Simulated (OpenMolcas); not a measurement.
# Re⁶⁺ with 4 ligands (oxide): CASSCF and CASPT2 levels and susceptibility

Which state of Re⁶⁺ lies lowest among these ligands, how large is the field, and what χT follows?

The numbers are computed with OpenMolcas 26.06 (state-averaged CASSCF and CASPT2, spin-orbit coupling by RASSI with atomic mean-field integrals), except any that are marked as measured or tabulated.

### 1 The atom as given

```
Species                           : Re⁶⁺ (rhenium, Z = 75, 69 electrons)
Basis                             : ANO-RCC-VDZP [7s6p4d2f1g], 124 functions with the ligands
Scalar Hamiltonian                : DKH2, point nucleus
Inactive shells                   : 1s 2s 2p 3s 3p 3d 4s 4p 4d 4f 5s 5p of the metal, and all ligand shells
Active space                      : 1 electron in 5 orbitals (5d)
Some configurations of this space : 5d
Orbitals                          : optimised for each spin and parity, averaged over all roots
```

The outer shells:

5d
```
5d [↑ ][  ][  ][  ][  ]
```

Re⁶⁺ is taken with 4 ligands (oxide) in tetrahedron coordination (Td) at 1.9 Å. A charge of +0.5 e stands 2.6 Å behind each ligand. Ligand basis ANO-RCC-VDZP. The distances are assumed, not relaxed.

```xyz
5

Re    0.0000    0.0000    0.0000
O     1.0970    1.0970    1.0970
O     1.0970   -1.0970   -1.0970
O    -1.0970    1.0970   -1.0970
O    -1.0970   -1.0970    1.0970
```

Each step is its own input file, run in one work folder so that later steps find the files of earlier ones. Labels, J, g values, rates, χT and fits are worked out afterwards by a script from the matrices that RASSI stores.

### 2 GATEWAY and SEWARD: basis and integrals

Contents of a.inp:

```
&GATEWAY
Coord
5

Re 0.0 0.0 0.0
O 1.096966 1.096966 1.096966
O 1.096966 -1.096966 -1.096966
O -1.096966 1.096966 -1.096966
O -1.096966 -1.096966 1.096966
Basis=Re.ANO-RCC-VDZP,O.ANO-RCC-VDZP
Group=NoSym
NoMove
AngMom=0.0 0.0 0.0
AMFI
RICD
XField
4 Angstrom 0
2.598077 2.598077 2.598077 0.500000
2.598077 -2.598077 -2.598077 0.500000
-2.598077 2.598077 -2.598077 0.500000
-2.598077 -2.598077 2.598077 0.500000
&SEWARD
```

Run with:

```bash
$ OMP_NUM_THREADS=1 MOLCAS_MEM=2457 MOLCAS_PROJECT=a pymolcas a.inp > a.log
```

Log:

```text
Basis set label: RE.ANO-RCC...7S6P4D2F1G.

      Electronic valence basis set:
      ------------------
      Associated Effective Charge  75.000000 au
      Associated Actual Charge     75.000000 au
      Nuclear Model: Point charge

      Shell  nPrim  nBasis  Cartesian Spherical Contaminant
         s      24       7        X
         p      21       6        X
         d      15       4                 X
         f      11       2                 X
         g       4       1                 X
                  Relativistic Douglas-Kroll-Hess integrals:
                    - DKH order of Hamiltonian: 2
                    - DKH order of Properties : 0
                  Atomic mean-field integrals
```

### 3 CASSCF: doublets, 5 roots

Contents of a.inp:

```
&RASSCF
FileOrb=start.orb
Symmetry=1
Spin=2
nActEl=1 0 0
Inactive=54
Ras2=5
CIRoot=5 5 1
SDav=5
CIMx=300
Iter=150 100
PrWF=0.3
OrbListing=Nothing
MaxOrb=0
LevShft=1.0
>>> COPY $Project.JobIph JOB001
```

start.orb holds start orbitals that the driver prepared beforehand, or those of the step before.

Log (excerpt; [...] marks lines left out):

```text
[...]
      Number of active orbitals                  5
[...]
      Spin quantum number                      0.5
[...]
      Active orbitals                            5
[...]
      Number of CSFs                             5
      Number of root(s) required                 5
[...]
      Convergence after 17 iterations
[...]
      Natural orbitals and occupation numbers for root  1
      sym 1:   0.000000  -0.000000   0.000000   1.000000   0.000000
      Natural orbitals and occupation numbers for root  2
      sym 1:  -0.000000  -0.000000   1.000000   0.000000  -0.000000
      Natural orbitals and occupation numbers for root  3
      sym 1:   1.000000   0.000000   0.000000   0.000000   0.000000
::    RASSCF root number  1 Total energy: -16976.72890702
::    RASSCF root number  2 Total energy: -16976.72890702
::    RASSCF root number  3 Total energy: -16976.65831746
::    RASSCF root number  4 Total energy: -16976.65831746
::    RASSCF root number  5 Total energy: -16976.65831746
```

### 4 RASSI: spin-orbit coupling between the states

Contents of a.inp:

```
&RASSI
NrOfJobIphs=1 5
1 2 3 4 5
IphNames
JOB001
EJob
SpinOrbit
DIPRint=1.0
SOCoupling=1000.0
Subsets=2
Property=9
'ANGMOM' 1 'ANGMOM' 2 'ANGMOM' 3 'MLTPL  1' 1 'MLTPL  1' 2 'MLTPL  1' 3
'AMFI' 1 'AMFI' 2 'AMFI' 3
SOProperty=3
'ANGMOM' 1 'ANGMOM' 2 'ANGMOM' 3
```

Run with:

```bash
$ OMP_NUM_THREADS=1 MOLCAS_MEM=2457 MOLCAS_PROJECT=a pymolcas a.inp > a.log
```

Log (excerpt; [...] marks lines left out):

```text
SPIN-FREE ENERGIES:
  (Shifted by EMIN (a.u.) =     -16976.7289070185)
 SF State       Relative EMIN(au)   Rel lowest level(eV)    D:o, cm**(-1)
     1             0.0000000000        0.0000000000              0.0000
     2             0.0000000000        0.0000000000              0.0000
     3             0.0705895579        1.9208397262          15492.6172
     4             0.0705895579        1.9208397262          15492.6172
     5             0.0705895579        1.9208397262          15492.6172
     Dipole printing threshold changed to   1.00000000E+00
[...]
Eigenvalues of complex Hamiltonian:
   -----------------------------------
  (Shifted by EMIN (a.u.) =     -16976.7289070185)
 SO State       Relative EMIN(au)   Rel lowest level(eV)    D:o, cm**(-1)
     1            -0.0031240070        0.0000000000              0.0000
     2            -0.0031240070        0.0000000000              0.0000
     3            -0.0031240069        0.0000000018              0.0000
     4            -0.0031240069        0.0000000018              0.0000
     5             0.0711760747        2.0218082211          16306.9830
     6             0.0711760747        2.0218082211          16306.9830
     7             0.0711760748        2.0218082246          16306.9831
     8             0.0711760748        2.0218082246          16306.9831
     9             0.0756645382        2.1439455341          17292.0869
    10             0.0756645382        2.1439455341          17292.0869
Weights of the five most important spin-orbit-free states for each spin-orbit state.
[...]
```

These steps took 18 s in all on 1 thread of Arm Neoverse V2, shared host.

Spin-free states, with their symmetry labels:

| state | degeneracy | E (cm-1) |
| --- | --- | --- |
| 2E | 2 | 0 |
| 2T2 | 3 | 15493 |

With spin-orbit coupling:

```
E (cm-1)  Degeneracy  Label  2S+1               g
     0.0           4     Γ8     2                
   16307           4     Γ8     2                
   17292           2            2  0.81 0.81 0.81
```

Principal g values are given for doublets only; a zero marks a field direction without first-order Zeeman splitting.

Powder χT (cm³ K/mol): 0.23 at 2 K, 0.23 at 5 K, 0.23 at 10 K, 0.23 at 20 K, 0.24 at 50 K, 0.24 at 100 K, 0.24 at 150 K, 0.24 at 200 K, 0.24 at 250 K, 0.24 at 300 K.

A ligand-field fit to the states below 45000 cm-1 gives 10Dq = -15493 cm-1, the gap between the two states.

The orbitals of the open shell are 58 to 71 % metal; the Mulliken charge of the metal is +2.12 e.

### 5 CASPT2: IPEA 0.25, imaginary shift 0.1 (28 orbitals frozen, the lowest in energy)

Contents of a.inp:

```
>>> COPY JOB001 $Project.JobIph
&CASPT2
Multistate=5 1 2 3 4 5
NoMult
Frozen=28
IPEA=0.25
Imaginary=0.1
MaxIter=60
WThr=0.0 0.3 0.05
PrWF=0.5
NoMix
```

Run with:

```bash
$ OMP_NUM_THREADS=1 MOLCAS_MEM=2457 MOLCAS_PROJECT=a pymolcas a.inp > a.log
```

Log:

```text
Orbital specifications:
      -----------------------

      Symmetry species                           1
                                                 a
      Frozen orbitals                           28
      Inactive orbitals                         26
      Active orbitals                            5
      Secondary orbitals                        65
      Deleted orbitals                           0
      Number of basis functions                124
Type of calculation                        SS-CASPT2
      Fock operator                              state-specific
      IPEA shift                                 0.25
      Real shift                                 0.00
      Imaginary shift                            0.10
      The input orbitals will be transformed to quasi-canonical
Reference energy:      -16976.7289070185
      E2 (Non-variational):      -1.9327248890
      Shift correction:          -0.0029709515
      E2 (Variational):          -1.9356958406
      Total energy:          -16978.6646028591
      Residual norm:              0.0000007348
      Reference weight:           0.63108
      Contributions to the CASPT2 correlation energy
      Active & Virtual Only:          0.0000000004
      One Inactive Excited:          -0.0837140894
      Two Inactive Excited:          -1.8490108001
Reference energy:      -16976.7289070185
      E2 (Non-variational):      -1.9327311705
      Shift correction:          -0.0029711914
      E2 (Variational):          -1.9357023618
      Total energy:          -16978.6646093804
      Residual norm:              0.0000007345
      Reference weight:           0.63108
      Contributions to the CASPT2 correlation energy
      Active & Virtual Only:          0.0000000004
      One Inactive Excited:          -0.0837217880
      Two Inactive Excited:          -1.8490093829
::    CASPT2 Root  1     Total energy: -16978.66460286
::    CASPT2 Root  2     Total energy: -16978.66460938
::    CASPT2 Root  3     Total energy: -16978.61125558
::    CASPT2 Root  4     Total energy: -16978.61136096
::    CASPT2 Root  5     Total energy: -16978.61125365
```

This run took 27 s in all on 1 thread of Arm Neoverse V2, shared host.

SS-CASPT2: lowest energy less the reference's lowest, -1.9357 hartree; reference weights 0.623 to 0.631.

Spin-free states, with their symmetry labels:

```csv
state,degeneracy,E (cm-1)
2E,2,0
2T2,3,11702
```

With spin-orbit coupling:

| E (cm-1) | Degeneracy | Label | 2S+1 | g |
| --- | --- | --- | --- | --- |
| 0 | 4 | Γ8 | 2 |  |
| 12920 | 4 | Γ8 | 2 |  |
| 13710 | 2 |  | 2 | 0.81 0.81 0.81 |

Powder χT (cm³ K/mol): 0.19 at 2 K, 0.19 at 5 K, 0.19 at 10 K, 0.19 at 20 K, 0.20 at 50 K, 0.20 at 100 K, 0.20 at 150 K, 0.20 at 200 K, 0.20 at 250 K, 0.20 at 300 K.

A ligand-field fit to the states below 45000 cm-1 gives 10Dq = -11702 cm-1, the gap between the two states.

### 6 CASPT2: IPEA 0.25, imaginary shift 0.1 (closed shells correlated: none of the metal, with ligand shells; the Frozen line counts the rest)

Changes to a.inp since step 5:

```diff
@@ -4,3 +4,3 @@
 NoMult
-Frozen=28
+Frozen=38
 IPEA=0.25
```

Run with:

```bash
$ OMP_NUM_THREADS=1 MOLCAS_MEM=2457 MOLCAS_PROJECT=a pymolcas a.inp > a.log
```

Log:

```text
Orbital specifications:
      -----------------------

      Symmetry species                           1
                                                 a
      Frozen orbitals                           38
      Inactive orbitals                         16
      Active orbitals                            5
      Secondary orbitals                        65
      Deleted orbitals                           0
      Number of basis functions                124
Type of calculation                        SS-CASPT2
      Fock operator                              state-specific
      IPEA shift                                 0.25
      Real shift                                 0.00
      Imaginary shift                            0.10
      The input orbitals will be transformed to quasi-canonical
Reference energy:      -16976.7289070185
      E2 (Non-variational):      -1.1737580876
      Shift correction:          -0.0028691893
      E2 (Variational):          -1.1766272770
      Total energy:          -16977.9055342955
      Residual norm:              0.0000006128
      Reference weight:           0.66266
      Contributions to the CASPT2 correlation energy
      Active & Virtual Only:          0.0000000001
      One Inactive Excited:          -0.0547178268
      Two Inactive Excited:          -1.1190402609
Reference energy:      -16976.7289070185
      E2 (Non-variational):      -1.1737645050
      Shift correction:          -0.0028694365
      E2 (Variational):          -1.1766339416
      Total energy:          -16977.9055409601
      Residual norm:              0.0000006122
      Reference weight:           0.66265
      Contributions to the CASPT2 correlation energy
      Active & Virtual Only:          0.0000000001
      One Inactive Excited:          -0.0547254854
      Two Inactive Excited:          -1.1190390197
::    CASPT2 Root  1     Total energy: -16977.90553430
::    CASPT2 Root  2     Total energy: -16977.90554096
::    CASPT2 Root  3     Total energy: -16977.85201924
::    CASPT2 Root  4     Total energy: -16977.85218206
::    CASPT2 Root  5     Total energy: -16977.85201730
```

This run: 21 s of run time, 1 thread of Arm Neoverse V2, shared host.

SS-CASPT2: lowest energy less the reference's lowest, -1.1766 hartree; reference weights 0.654 to 0.663.

Spin-free states, with their symmetry labels:

```
state  degeneracy  E (cm-1)
   2E           2         0
  2T2           3     11734
```

With spin-orbit coupling:

| E (cm-1) | Degeneracy | Label | 2S+1 | g |
| --- | --- | --- | --- | --- |
| 0 | 4 | Γ8 | 2 |  |
| 12950 | 4 | Γ8 | 2 |  |
| 13740 | 2 |  | 2 | 0.81 0.81 0.81 |

Powder χT (cm³ K/mol): 0.19 at 2 K, 0.19 at 5 K, 0.19 at 10 K, 0.19 at 20 K, 0.20 at 50 K, 0.20 at 100 K, 0.20 at 150 K, 0.20 at 200 K, 0.20 at 250 K, 0.20 at 300 K.

A ligand-field fit to the states below 45000 cm-1 gives 10Dq = -11734 cm-1, the gap between the two states.

### 7 The methods side by side

A. CASSCF
B. SS-CASPT2, IPEA 0.25, imaginary shift 0.1 (28 orbitals frozen, the lowest in energy)
C. SS-CASPT2, IPEA 0.25, imaginary shift 0.1 (closed shells correlated: none of the metal, with ligand shells; the Frozen line counts the rest)

```csv
method,ground state,first state of that spin (cm-1),first gap with spin-orbit (cm-1),χT at 300 K
A,2E,2T2 15490,16307.0,0.24
B,2E,2T2 11700,12924.6,0.20
C,2E,2T2 11730,12952.7,0.20
```

### 8 Outcome

| quantity | value |
| --- | --- |
| method | SS-CASPT2, IPEA 0.25, imaginary shift 0.1 (28 orbitals frozen, the lowest in energy) |
| spin-free ground state | 2E, 2-fold in its orbital part |
| first state of the same spin within the active space | 2T2 at 11700 cm⁻¹ |
| lowest level | 4-fold Γ8 |
| next level | 12924.6 cm⁻¹ |
| χT at 300 K | 0.20 cm³ K/mol |
| effective moment at 300 K | 1.27 μB |

Cost by method:

```
                                                                                 method  time of its own steps  time with the reference
                                                                              A. CASSCF                   18 s                     18 s
B. SS-CASPT2, IPEA 0.25, imaginary shift 0.1 (28 orbitals frozen, the lowest in energy)                   27 s                     46 s
                                    C. SS-CASPT2, IPEA 0.25, imaginary shift 0.1, +none                   21 s                     39 s
```

Times are of one thread on a shared host.

**Reading.** The spin-free ground state (2E) is 2-fold and keeps the highest spin of the shell. χT at 300 K is 0.20, against 0.38 cm³ K/mol for the spin alone, so orbital moment lowers it. A ligand-field fit to the states below 45000 cm-1 gives 10Dq = -11702 cm-1, the gap between the two states. CASPT2 does not keep the components of a term degenerate, and the means are used. An orbital doublet at a regular site is open to a Jahn-Teller distortion, which this geometry leaves out. The bonds are covalent and no ligand orbital is active, so the numbers are rough. Bare point charges leave oxide and sulfide ligands too diffuse, so the field comes out too small.
